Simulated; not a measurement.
# Cs2Sb: a trial structure relaxed, part 2 of 2

The task: take a trial cell of Cs2Sb to zero force and stress.

DFT PBE, scalar-relativistic, plane waves, PAW. The steps go on from the part before.

## (4) Full relaxation

The end of the coarse run is made exact in the group found at a tolerance of 0.06 Å and reduced to its primitive cell.

Input file input.yaml:

```yaml
crystal:
  lattice:
    - [6.3343232763, 0.0, 0.0]
    - [-3.1671616381, 5.485684873, 0.0]
    - [0.0, 0.0, 3.9342255695]
  atoms:
    - { symbol: Cs, position: [0.3333333333, 0.6666666667, 0.5] }
    - { symbol: Cs, position: [0.6666666667, 0.3333333333, 0.5] }
    - { symbol: Sb, position: [0.0, 0.0, 0.0] }
basis:
  ecutwfc: 420
kpoints:
  mp_grid: { grid: [12, 12, 12] }
hamiltonian:
  xc: pbe
scf:
  occupations: { method: gaussian, width: 0.1 }
output:
  forces: true
  stress: true
  eigenvalues: true
relax:
  adjacent_minimum: "off"
  f_tol: 0.01
  max_steps: 80
  cell: { stress_tol: 0.05 }
```

On the command line:

```
> dft run input.yaml --threads 1 --pin off --max-ram 2560MiB --backend cpu --events-out ev --progress --plain --runs-dir out
```

Standard output:

```text
Warning: RAYON_NUM_THREADS=1 ignored (pool sized by the plan → 1); use --threads N
Engine: dft, x86_64-unknown-linux-gnu
Pseudopotentials: kind: paw
Pseudopotential: Cs, paw, valence charge 9, recommended cutoff 420 eV (normal), Cs.paw
Pseudopotential: Sb, paw, valence charge 15, recommended cutoff 420 eV (normal), Sb.paw
Functional definition: PBE
  parameter kappa = 0.804
  parameter beta = 0.06672455060314922
  exchange = pbe_x(kappa = kappa, mu = beta*pi^2/3)
  correlation = pbe_c(beta = beta)
Crystal: 3 atoms, lattice volume = 136.707 Å³
Basis set: ecut = 420 eV, 2713 PW (Γ), exchange–correlation on 90×90×54 points (8 copies of the dense FFT grid, shifted against one another)
Bands: 21, of which v1, the nominal top of the filled ones, is band 17 counted from 1 (16 counted from 0)
Symmetry: 24 space group operations
Space group: P6/mmm (ITA 191), of the structure as read, at distance tolerance 5.2e-5 Å
k-points: 133 of 1728
Non-local potential: Cs, projectors of the file, l = 0: 3, l = 1: 2, l = 2: 2, l = 3: 2
Non-local potential: Sb, projectors of the file, l = 0: 2, l = 1: 2, l = 2: 2, l = 3: 2
PAW form: soft (Blöchl's): semilocal exchange-correlation on the pseudo side does not see the compensation charge
PAW one-centre angular grid: Cs, 194 points (default); XC on 64 Gauss nodes
PAW one-centre angular grid: Sb, 590 points (default); XC on 64 Gauss nodes
Initial density: superposition of atomic densities (neutral atoms: chi_scale 0, normalization atom), corrected by the library's trained network
Initial wavefunctions: pseudopotential atomic-orbital guess
Functional: x = pbe(κ = 0.804, μ = 0.2195149727645171), c = pbe(β = 0.06672455060314922)
SCF iter   1: F=—  HF=-17826.855494 eV  |F-HF|=—  |Δ(HF+E_count)|=         —  Δρ=1.38e-3  dr2=4.12e-3  ethr=1.77e-3  ⟨swp⟩=8.1  Hψ=14928  notcnv=0
preconditioner: auto → Kerker (q_TF=auto, 2.153 Å⁻¹)  [metal: Δε(μ)=0.056 eV  Ē_g=9.741 eV  σ=0.100 eV  W_gap=0.29  n_scr=26 (ndim 8)  ℏωp=13.8 eV  f_vac=0.000  D(μ)=2.66/eV (n_scr^D=8)]
SCF iter   2: F=—  HF=-17826.856054 eV  |F-HF|=—  |Δ(HF+E_count)|=   5.60e-4  Δρ=6.93e-4  dr2=1.32e-3  ethr=1.25e-5  ⟨swp⟩=2.0  Hψ=5599  notcnv=0
SCF iter   3: F=—  HF=-17826.856183 eV  |F-HF|=—  |Δ(HF+E_count)|=   1.29e-4  Δρ=3.07e-4  dr2=2.46e-4  ethr=3.99e-6  ⟨swp⟩=2.4  Hψ=3466  notcnv=0
SCF iter   4: F=—  HF=-17826.856238 eV  |F-HF|=—  |Δ(HF+E_count)|=   5.55e-5  Δρ=1.09e-4  dr2=2.51e-5  ethr=7.45e-7  ⟨swp⟩=2.4  Hψ=4348  notcnv=0
SCF iter   5: F=—  HF=-17826.856228 eV  |F-HF|=—  |Δ(HF+E_count)|=   1.07e-5  Δρ=3.83e-5  dr2=3.95e-6  ethr=7.62e-8  ⟨swp⟩=2.7  Hψ=4050  notcnv=0
SCF iter   6: F=—  HF=-17826.856229 eV  |F-HF|=—  |Δ(HF+E_count)|=   1.61e-6  Δρ=9.71e-6  dr2=4.07e-7  ethr=1.20e-8  ⟨swp⟩=2.5  Hψ=4481  notcnv=0
SCF iter   7: F=-17826.856229 eV  HF=-17826.856229 eV  |F-HF|=2.44e-8  |Δ(HF+E_count)|=   4.15e-8  Δρ=3.44e-6  dr2=5.43e-8  ethr=3.03e-10  ⟨swp⟩=8.2  Hψ=13258  notcnv=0
SCF 1 converged in 7 iterations: F = -17826.856229 eV  dr2 = 5.43e-8
relax step   1: F+E_penalty+E_count = -17826.85622936 eV  Δ(F+E_penalty+E_count) = +0.000e0 eV  max|allowed force component| = 1.773e-17 eV/Å  Δτ_max = 0.0000 Å  P = -0.064 GPa  Ω = 136.707 Å³  (7 SCF iters, dr2 threshold 1.00e-7 eV, accepted)
Crystal: 3 atoms, lattice volume = 136.348 Å³
Basis set: ecut = 420 eV, 2689 PW (Γ), exchange–correlation on 90×90×54 points (8 copies of the dense FFT grid, shifted against one another)
Initial density: handed on by an earlier stage of this run
Initial wavefunctions: those handed on with the density
iter 1 solved again at ethr=1.37e-6 eV; its pass at ethr=3.10e-3 eV (dr2=4.53e-4 eV) is discarded
SCF iter   1: F=—  HF=-17826.865042 eV  |F-HF|=—  |Δ(HF+E_count)|=         —  Δρ=4.51e-4  dr2=5.41e-4  ethr=1.37e-6  ⟨swp⟩=2.9  Hψ=19147  notcnv=0
preconditioner: auto → Kerker (q_TF=auto, 2.154 Å⁻¹)  [metal: Δε(μ)=0.051 eV  Ē_g=9.739 eV  σ=0.100 eV  W_gap=0.27  n_scr=26 (ndim 8)  ℏωp=13.9 eV  f_vac=0.000  D(μ)=2.60/eV (n_scr^D=8)]
SCF iter   2: F=—  HF=-17826.864943 eV  |F-HF|=—  |Δ(HF+E_count)|=   9.84e-5  Δρ=2.57e-4  dr2=1.97e-4  ethr=1.37e-6  ⟨swp⟩=1.0  Hψ=2793  notcnv=0
SCF iter   3: F=—  HF=-17826.864868 eV  |F-HF|=—  |Δ(HF+E_count)|=   7.56e-5  Δρ=5.03e-5  dr2=5.28e-6  ethr=5.96e-7  ⟨swp⟩=2.9  Hψ=4152  notcnv=0
SCF iter   4: F=—  HF=-17826.864869 eV  |F-HF|=—  |Δ(HF+E_count)|=   1.37e-6  Δρ=1.10e-5  dr2=4.19e-7  ethr=1.60e-8  ⟨swp⟩=2.3  Hψ=4312  notcnv=0
SCF iter   5: F=-17826.864869 eV  HF=-17826.864869 eV  |F-HF|=2.54e-8  |Δ(HF+E_count)|=   5.86e-8  Δρ=3.60e-6  dr2=2.67e-8  ethr=9.09e-10  ⟨swp⟩=6.1  Hψ=12463  notcnv=0
SCF 2 converged in 5 iterations: F = -17826.864869 eV  dr2 = 2.67e-8
relax step   2: F+E_penalty+E_count = -17826.86486897 eV  Δ(F+E_penalty+E_count) = -8.640e-3 eV  max|allowed force component| = 1.156e-17 eV/Å  Δτ_max = 0.0000 Å  P = -0.118 GPa  Ω = 136.348 Å³  energy of the carried Pulay correction = +1.988e-5 eV  (5 SCF iters, dr2 threshold 3.00e-7 eV, accepted)
Crystal: 3 atoms, lattice volume = 134.568 Å³
Basis set: ecut = 420 eV, 2653 PW (Γ), exchange–correlation on 90×90×54 points (8 copies of the dense FFT grid, shifted against one another)
iter 1 solved again at ethr=8.58e-6 eV; its pass at ethr=3.10e-3 eV (dr2=2.83e-3 eV) is discarded
SCF iter   1: F=—  HF=-17826.871737 eV  |F-HF|=—  |Δ(HF+E_count)|=         —  Δρ=9.05e-4  dr2=2.90e-3  ethr=8.58e-6  ⟨swp⟩=2.2  Hψ=18710  notcnv=0
preconditioner: auto → Kerker (q_TF=auto, 2.159 Å⁻¹)  [metal: Δε(μ)=0.019 eV  Ē_g=9.763 eV  σ=0.100 eV  W_gap=0.11  n_scr=26 (ndim 8)  ℏωp=14.0 eV  f_vac=0.000  D(μ)=2.33/eV (n_scr^D=8)]
SCF iter   2: F=—  HF=-17826.871216 eV  |F-HF|=—  |Δ(HF+E_count)|=   5.22e-4  Δρ=5.30e-4  dr2=1.12e-3  ethr=8.58e-6  ⟨swp⟩=1.0  Hψ=2793  notcnv=0
SCF iter   3: F=—  HF=-17826.870898 eV  |F-HF|=—  |Δ(HF+E_count)|=   3.18e-4  Δρ=1.08e-4  dr2=2.96e-5  ethr=3.40e-6  ⟨swp⟩=2.0  Hψ=3229  notcnv=0
SCF iter   4: F=—  HF=-17826.870880 eV  |F-HF|=—  |Δ(HF+E_count)|=   1.84e-5  Δρ=3.92e-5  dr2=3.52e-6  ethr=8.97e-8  ⟨swp⟩=2.1  Hψ=4061  notcnv=0
SCF iter   5: F=—  HF=-17826.870881 eV  |F-HF|=—  |Δ(HF+E_count)|=   6.40e-7  Δρ=1.13e-5  dr2=3.40e-7  ethr=1.07e-8  ⟨swp⟩=2.0  Hψ=4991  notcnv=0
SCF iter   6: F=-17826.870881 eV  HF=-17826.870881 eV  |F-HF|=1.67e-8  |Δ(HF+E_count)|=   2.00e-7  Δρ=3.44e-6  dr2=2.43e-8  ethr=9.09e-10  ⟨swp⟩=6.1  Hψ=12527  notcnv=0
SCF 3 converged in 6 iterations: F = -17826.870881 eV  dr2 = 2.43e-8
relax step   3: F+E_penalty+E_count = -17826.87088092 eV  Δ(F+E_penalty+E_count) = -6.012e-3 eV  max|allowed force component| = 1.156e-17 eV/Å  Δτ_max = 0.0000 Å  P = -0.087 GPa  Ω = 134.568 Å³  energy of the carried Pulay correction = +1.045e-4 eV  (6 SCF iters, dr2 threshold 3.00e-7 eV, accepted)
Crystal: 3 atoms, lattice volume = 134.235 Å³
iter 1 solved again at ethr=7.05e-8 eV; its pass at ethr=3.10e-3 eV (dr2=2.33e-5 eV) is discarded
SCF iter   1: F=—  HF=-17826.871152 eV  |F-HF|=—  |Δ(HF+E_count)|=         —  Δρ=8.44e-5  dr2=2.61e-5  ethr=7.05e-8  ⟨swp⟩=3.0  Hψ=18253  notcnv=0
preconditioner: auto → Kerker (q_TF=auto, 2.159 Å⁻¹)  [metal: Δε(μ)=0.001 eV  Ē_g=9.766 eV  σ=0.100 eV  W_gap=0.01  n_scr=26 (ndim 8)  ℏωp=14.0 eV  f_vac=0.000  D(μ)=2.45/eV (n_scr^D=8)]
SCF iter   2: F=—  HF=-17826.871124 eV  |F-HF|=—  |Δ(HF+E_count)|=   2.78e-5  Δρ=5.03e-5  dr2=9.40e-6  ethr=7.05e-8  ⟨swp⟩=2.0  Hψ=3052  notcnv=0
SCF iter   3: F=—  HF=-17826.871121 eV  |F-HF|=—  |Δ(HF+E_count)|=   2.41e-6  Δρ=9.59e-6  dr2=2.67e-7  ethr=2.85e-8  ⟨swp⟩=2.0  Hψ=3250  notcnv=0
SCF iter   4: F=—  HF=-17826.871121 eV  |F-HF|=—  |Δ(HF+E_count)|=   5.66e-8  Δρ=4.74e-6  dr2=4.95e-8  ethr=1.21e-10  ⟨swp⟩=6.3  Hψ=13284  notcnv=0
SCF iter   5: F=-17826.871121 eV  HF=-17826.871121 eV  |F-HF|=5.97e-10  |Δ(HF+E_count)|=   1.49e-8  Δρ=9.56e-7  dr2=2.06e-9  ethr=1.21e-10  ⟨swp⟩=4.4  Hψ=9565  notcnv=0
SCF 4 converged in 5 iterations: F = -17826.871121 eV  dr2 = 2.06e-9
relax step   4: F+E_penalty+E_count = -17826.87112141 eV  Δ(F+E_penalty+E_count) = -2.405e-4 eV  max|allowed force component| = 1.234e-17 eV/Å  Δτ_max = 0.0000 Å  P = -0.043 GPa  Ω = 134.235 Å³  energy of the carried Pulay correction = +1.184e-4 eV  (5 SCF iters, dr2 threshold 3.99e-8 eV, accepted)
Crystal: 3 atoms, lattice volume = 133.838 Å³
Basis set: ecut = 420 eV, 2641 PW (Γ), exchange–correlation on 90×90×54 points (8 copies of the dense FFT grid, shifted against one another)
iter 1 solved again at ethr=9.02e-8 eV; its pass at ethr=3.10e-3 eV (dr2=2.98e-5 eV) is discarded
SCF iter   1: F=—  HF=-17826.871230 eV  |F-HF|=—  |Δ(HF+E_count)|=         —  Δρ=8.94e-5  dr2=4.27e-5  ethr=9.02e-8  ⟨swp⟩=2.8  Hψ=16706  notcnv=0
preconditioner: auto → Kerker (q_TF=auto, 2.160 Å⁻¹)  [metal: Δε(μ)=0.002 eV  Ē_g=9.771 eV  σ=0.100 eV  W_gap=0.01  n_scr=26 (ndim 8)  ℏωp=14.0 eV  f_vac=0.000  D(μ)=2.43/eV (n_scr^D=8)]
SCF iter   2: F=—  HF=-17826.871201 eV  |F-HF|=—  |Δ(HF+E_count)|=   2.90e-5  Δρ=5.16e-5  dr2=1.51e-5  ethr=9.02e-8  ⟨swp⟩=2.0  Hψ=3160  notcnv=0
SCF iter   3: F=—  HF=-17826.871195 eV  |F-HF|=—  |Δ(HF+E_count)|=   5.98e-6  Δρ=1.17e-5  dr2=5.51e-7  ethr=4.58e-8  ⟨swp⟩=2.0  Hψ=3189  notcnv=0
SCF iter   4: F=—  HF=-17826.871196 eV  |F-HF|=—  |Δ(HF+E_count)|=   4.41e-7  Δρ=5.65e-6  dr2=8.83e-8  ethr=1.67e-9  ⟨swp⟩=2.7  Hψ=3930  notcnv=0
SCF iter   5: F=-17826.871196 eV  HF=-17826.871196 eV  |F-HF|=6.77e-10  |Δ(HF+E_count)|=   1.67e-9  Δρ=1.09e-6  dr2=2.31e-9  ethr=2.08e-11  ⟨swp⟩=3.7  Hψ=11958  notcnv=0
SCF 5 converged in 5 iterations: F = -17826.871196 eV  dr2 = 2.31e-9
relax step   5: F+E_penalty+E_count = -17826.87119580 eV  Δ(F+E_penalty+E_count) = -7.439e-5 eV  max|allowed force component| = 2.139e-17 eV/Å  Δτ_max = 0.0000 Å  P = -0.002 GPa  Ω = 133.838 Å³  energy of the carried Pulay correction = +1.357e-4 eV  (5 SCF iters, dr2 threshold 6.86e-9 eV, accepted)
Initial wavefunctions: pseudopotential atomic-orbital guess (no wavefunctions were taken with the density)
iter 1 solved again at ethr=2.95e-6 eV; its pass at ethr=3.10e-3 eV (dr2=9.74e-4 eV) is discarded
SCF iter   1: F=—  HF=-17826.871063 eV  |F-HF|=—  |Δ(HF+E_count)|=         —  Δρ=1.87e-5  dr2=6.72e-8  ethr=2.95e-6  ⟨swp⟩=3.2  Hψ=21659  notcnv=0
eigensolver tolerance schedule: the retry pair's looser diagonalisation over-reported the residual by 14491.89 of it (diagonalisation noise at an unbounded share of the residual, at the tolerance the schedule requests for it); recorded, not acted on — ethr = c·dr2/N_el stays at c = 1.0e-1
preconditioner: auto → Kerker (q_TF=auto, 2.160 Å⁻¹)  [metal: Δε(μ)=0.002 eV  Ē_g=9.771 eV  σ=0.100 eV  W_gap=0.01  n_scr=26 (ndim 8)  ℏωp=14.0 eV  f_vac=0.000  D(μ)=2.44/eV (n_scr^D=8)]
SCF iter   2: F=—  HF=-17826.871039 eV  |F-HF|=—  |Δ(HF+E_count)|=   2.37e-5  Δρ=9.91e-6  dr2=1.85e-8  ethr=2.04e-10  ⟨swp⟩=4.0  Hψ=6896  notcnv=0
SCF iter   3: F=—  HF=-17826.871040 eV  |F-HF|=—  |Δ(HF+E_count)|=   7.76e-8  Δρ=1.69e-6  dr2=9.17e-10  ethr=5.60e-11  ⟨swp⟩=2.0  Hψ=4994  notcnv=0
SCF iter   4: F=—  HF=-17826.871040 eV  |F-HF|=—  |Δ(HF+E_count)|=   2.32e-9  Δρ=4.01e-7  dr2=1.96e-10  ethr=2.78e-12  ⟨swp⟩=2.0  Hψ=4994  notcnv=0
SCF iter   5: F=-17826.871040 eV  HF=-17826.871040 eV  |F-HF|=0.00e0  |Δ(HF+E_count)|=  6.91e-11  Δρ=6.10e-8  dr2=9.70e-12  ethr=1.00e-12  ⟨swp⟩=4.9  Hψ=13968  notcnv=0
SCF 6 converged in 5 iterations: F = -17826.871040 eV  dr2 = 9.70e-12
relax step   6: F+E_penalty+E_count = -17826.87103957 eV  Δ(F+E_penalty+E_count) = +1.562e-4 eV  max|allowed force component| = 2.139e-17 eV/Å  Δτ_max = 0.0000 Å  P = -0.002 GPa  Ω = 133.838 Å³  stress off target by 2.85e-3 GPa  SCF on the basis re-selected at this cell (its energy is not comparable with the rows above)  (5 SCF iters)
basis re-selected at this cell: Δ(F+E_penalty+E_count) = +1.562e-4 eV, ΔP = +0.000 GPa vs the last step (what re-selecting the basis moved, of the pressure what is left beyond the Pulay correction that the steps carried, after the strain that the cell walked since its last selection, with what the two solves' SCF thresholds leave and, on support functions, any second-order correction that the steps lacked; it is no measure of the basis error at this ecutwfc). This SCF's stress stands 2.85e-3 GPa from its target on what of the cell is left free (relax.cell.stress_tol is 5.00e-2 GPa) and its largest allowed force component is 2.14e-17 eV/Å (relax.f_tol is 1.00e-2 eV/Å): within both
SCF converged after 5 iterations
Free energy (F): -17826.871040 eV
Harris-Foulkes:  -17826.871040 eV  (|F-HF|=0.00e0)
Internal energy: -17826.858822 eV  (E = F + TS)
E sigma→0 (E₀):  -17826.864931 eV
Entropy (-TS):   -0.012217 eV (-4.072 meV/atom)
Fermi energy:    6.510248 eV
--- Per-component energies (eV) ---
  E_band       = -283.254367
  E_kinetic    = 492.087913
  E_local      = -2391.074466  (includes V_loc(G=0)·N_el)
  E_nonlocal   = 422.531707
  E_hartree    = 1039.860925
  E_xc         = -487.334799
  E_vxc        = -349.660570  (∫ρ·V_xc dr)
  E_paw        = -14709.258460  (= ΣΔE_a)
  E_vpaw       = -536.860757  (= ΣTr[D̂ρ^β])
  E_aug_tail   = -0.000004  (compensation charges beyond the density's cutoff)
  E_ewald      = -2193.671638
  E_smearing   = -0.012217  (= −TS)
  E_closure    = 0.000000  (closes the sum)
  Σ components = -17826.871040   (vs F -17826.871040, Δ=0.00e0)
--- Forces (eV/Å), atoms counted from 1 ---
  atom   1  Cs    -0.00000000     0.00000000    -0.00000000
  atom   2  Cs     0.00000000     0.00000000     0.00000000
  atom   3  Sb    -0.00000000    -0.00000000     0.00000000
  max |Σ_I F_I| component: 4.63e-18 eV/Å
--- Stress (GPa, compression-positive) ---
       -0.002848       0.000000       0.000000
        0.000000      -0.002848      -0.000000
        0.000000      -0.000000       0.000959
  P = ⅓ Tr σ = -0.0016 GPa (-0.016 kbar)
--- Band table (eV; the first three rows and the last of 133) ---
  k-point 0: bands = ["-21.1319", "-21.0753", "-21.0753", "-20.9250", "-20.9250", "-16.3546", "-16.0305", "-3.6512", "-3.6512", "-2.5363", "-2.5363", "-2.4511", "-2.1475", "-1.4410", "5.8209", "5.8209", "7.6710", "9.2887", "9.3500", "9.6523", "10.7961"]
  k-point 1: bands = ["-21.1306", "-21.0756", "-21.0756", "-20.9249", "-20.9249", "-16.3438", "-16.0205", "-3.6358", "-3.6358", "-2.5905", "-2.5228", "-2.5228", "-2.2532", "-1.3693", "5.8576", "5.8576", "7.9035", "8.4987", "9.8206", "9.9351", "10.4866"]
  k-point 2: bands = ["-21.1272", "-21.0765", "-21.0765", "-20.9249", "-20.9249", "-16.3140", "-15.9928", "-3.5932", "-3.5932", "-2.9286", "-2.5278", "-2.4855", "-2.4855", "-1.1895", "5.9618", "5.9618", "7.4234", "8.5508", "9.7528", "9.7528", "10.2364"]
  k-point 132: bands = ["-21.1128", "-21.0803", "-21.0803", "-20.9245", "-20.9245", "-16.0352", "-16.0352", "-3.7488", "-3.7488", "-3.5835", "-2.8790", "-2.8790", "-2.1083", "-0.5220", "4.8747", "6.2894", "6.2894", "8.1170", "10.3196", "10.3196", "10.5183"]
--- Relaxed structure (5 steps of the walk, 5 accepted, 1 SCFs on fresh bases) ---
  F+E_penalty+E_count = -17826.87103957 eV   max|allowed force component| = 2.139e-17 eV/Å   (the final SCF, on the basis selected at the relaxed cell)
  cell:  # Å, volume = 133.8384 Å³
    - [6.380883267489203, -2.9079482577828823e-11, 1.0854055576829474e-34]
    - [-3.1904416337194172, 5.526007008243245, -2.8634220073807613e-35]
    - [6.128559239266884e-35, 6.128559239266884e-36, 3.7956705817824634]
  atoms:
    - { symbol: Cs, position: [0.33333333333333326, 0.6666666666666665, 0.49999999999999994] }
    - { symbol: Cs, position: [0.6666666666666665, 0.33333333333333326, 0.49999999999999994] }
    - { symbol: Sb, position: [-2.0888049633654933e-35, -2.9256905154532702e-36, 2.2266914261793915e-35] }
```

It took 1.8 min on 1 thread of Intel Xeon Platinum 8488C (Sapphire Rapids), shared host; peak memory 0.68 GiB.

Relaxation path:

```csv
step,energy from step 1 (eV/cell),largest force component (eV/Å),pressure (GPa),volume (Å³)
1,0.0000,0.0000,-0.06,136.71
2,-0.0086,0.0000,-0.12,136.35
3,-0.0147,0.0000,-0.09,134.57
4,-0.0149,0.0000,-0.04,134.24
5,-0.0150,0.0000,0.00,133.84
6,-0.0148,0.0000,0.00,133.84
```

Step 1 is the start. Step 6 repeats the geometry before it on a plane-wave basis chosen anew for that cell, so its energy need not be comparable with the rows above.

|  | before | after | change |
| --- | --- | --- | --- |
| a (Å) | 6.334 | 6.381 | +0.7 % |
| b (Å) | 6.334 | 6.381 | +0.7 % |
| c (Å) | 3.934 | 3.796 | -3.5 % |
| volume (Å³/atom) | 45.57 | 44.61 | -2.1 % |
| shortest distance (Å) | 3.657 | 3.684 | +0.7 % |
| space group (0.01 Å) | P6/mmm | P6/mmm | same |

The run keeps the 24 symmetry operations of the start, so it could not have lowered the symmetry.

## (5) A further run, with the input changed

Input file input.yaml:

```yaml
crystal:
  lattice:
    - [6.3808832675, 0.0, 0.0]
    - [-3.1904416337, 5.5260070082, 0.0]
    - [0.0, 0.0, 3.7956705818]
  atoms:
    - { symbol: Cs, position: [0.3333333333, 0.6666666667, 0.5] }
    - { symbol: Cs, position: [0.6666666667, 0.3333333333, 0.5] }
    - { symbol: Sb, position: [0.0, 0.0, 0.0] }
basis:
  ecutwfc: 420
kpoints:
  mp_grid: { grid: [1, 1, 1] }
hamiltonian:
  xc: pbe
scf:
  occupations: { method: gaussian, width: 0.1 }
  max_iter: 75
output:
  forces: true
  eigenvalues: true
  stress: true
```

On the command line:

```
> dft run input.yaml --threads 1 --pin off --max-ram 2560MiB --backend cpu --events-out ev --progress --plain --runs-dir out
```

Standard output, shortened:

```text
Warning: RAYON_NUM_THREADS=1 ignored (pool sized by the plan → 1); use --threads N
[...]
Pseudopotentials: kind: paw
Pseudopotential: Cs, paw, valence charge 9, recommended cutoff 420 eV (normal), Cs.paw
Pseudopotential: Sb, paw, valence charge 15, recommended cutoff 420 eV (normal), Sb.paw
Functional definition: PBE
[...]
Crystal: 3 atoms, lattice volume = 133.838 Å³
Basis set: ecut = 420 eV, 2641 PW (Γ), exchange–correlation on 90×90×54 points (8 copies of the dense FFT grid, shifted against one another)
Bands: 21, of which v1, the nominal top of the filled ones, is band 17 counted from 1 (16 counted from 0)
Symmetry: 24 space group operations
Space group: P6/mmm (ITA 191), of the structure as read, at distance tolerance 5.1e-5 Å
k-points: 1
[...]
SCF iter   1: F=—  HF=-17824.630547 eV  |F-HF|=—  |Δ(HF+E_count)|=         —  Δρ=1.61e-2  dr2=1.53e0  ethr=1.77e-3  ⟨swp⟩=10.0  Hψ=111  notcnv=0
[...]
SCF iter  13: F=-17823.992272 eV  HF=-17823.992272 eV  |F-HF|=1.34e-8  |Δ(HF+E_count)|=   2.15e-8  Δρ=1.98e-6  dr2=1.82e-8  ethr=3.03e-10  ⟨swp⟩=5.0  Hψ=89  notcnv=0
[...]
SCF converged after 13 iterations
Free energy (F): -17823.992272 eV
[...]
E sigma→0 (E₀):  -17823.958396 eV
Entropy (-TS):   -0.067751 eV (-22.584 meV/atom)
Fermi energy:    7.887109 eV
[...]
--- Forces (eV/Å), atoms counted from 1 ---
  atom   1  Cs    -0.00000000    -0.00000000    -0.00000000
  atom   2  Cs     0.00000000     0.00000000     0.00000000
  atom   3  Sb     0.00000000    -0.00000000     0.00000000
[...]
--- Stress (GPa, compression-positive) ---
        8.054014       0.000000      -0.000000
        0.000000       8.054014       0.000000
       -0.000000       0.000000       2.536904
  P = ⅓ Tr σ = 6.2150 GPa (62.150 kbar)
--- Band table (eV) ---
  k-point 0: bands = ["-22.7865", "-22.6328", "-22.6328", "-22.2376", "-22.2376", "-15.6430", "-15.3051", "-3.0832", "-3.0832", "-2.5591", "-1.9648", "-1.9648", "-1.7164", "-1.3934", "5.2444", "5.2444", "7.8938", "8.0129", "9.5310", "10.2148", "11.0648"]
```

Wall time 1 s (1 thread of Intel Xeon Platinum 8488C (Sapphire Rapids), shared host); peak memory 0.37 GiB.

## (6) A look at that input

The program finished normally. That alone doesn't make the input a sound one.

The suspect setting: kpoints.mp_grid.grid is [1, 1, 1]. Band dispersion is ignored when only one k-point is used.

The way back: set kpoints.mp_grid.grid to [12, 12, 12].

```tsv
run	ending	energy change	pressure (GPa)	gap (eV)	force (eV/Å)	cycles	time
step 4	converged	0	0.0	0.00	0.00	-	1.8 min
altered	converged	+959.6 meV/atom	6.2	0.00	0.00	13	1 s
```

Changing the k-point mesh moves the energy by +959.6 meV/atom, and the pressure goes from 0.0 to 6.2 GPa. The energy is not variational in the mesh, so the sign tells nothing.

## (7) Outcome

This closing draws on all 2 parts. Changes of volume or cell count from the first structure of part 1.

| quantity | value |
| --- | --- |
| symmetry at the end (tolerance 0.05 Å) | space group P6/mmm (No. 191) |
| conventional cell | a = 6.381 Å, b = 6.381 Å, c = 3.796 Å, α = 90.00°, β = 90.00°, γ = 120.00° |
| volume | 44.61 Å³/atom |
| energy over the elements | -0.28 eV/atom |
| gap on the mesh | none (metal) |

**Reading.** The space group P6/mmm (No. 191) is kept, and the volume per atom grows by 22.8 % from the first guess. It lies below the elements, which doesn't yet make it stable: competing phases were not computed in this session. No finished test with a distortion of lower symmetry is shown, so the end may be a saddle point. The runs treat Sb without spin-orbit coupling.
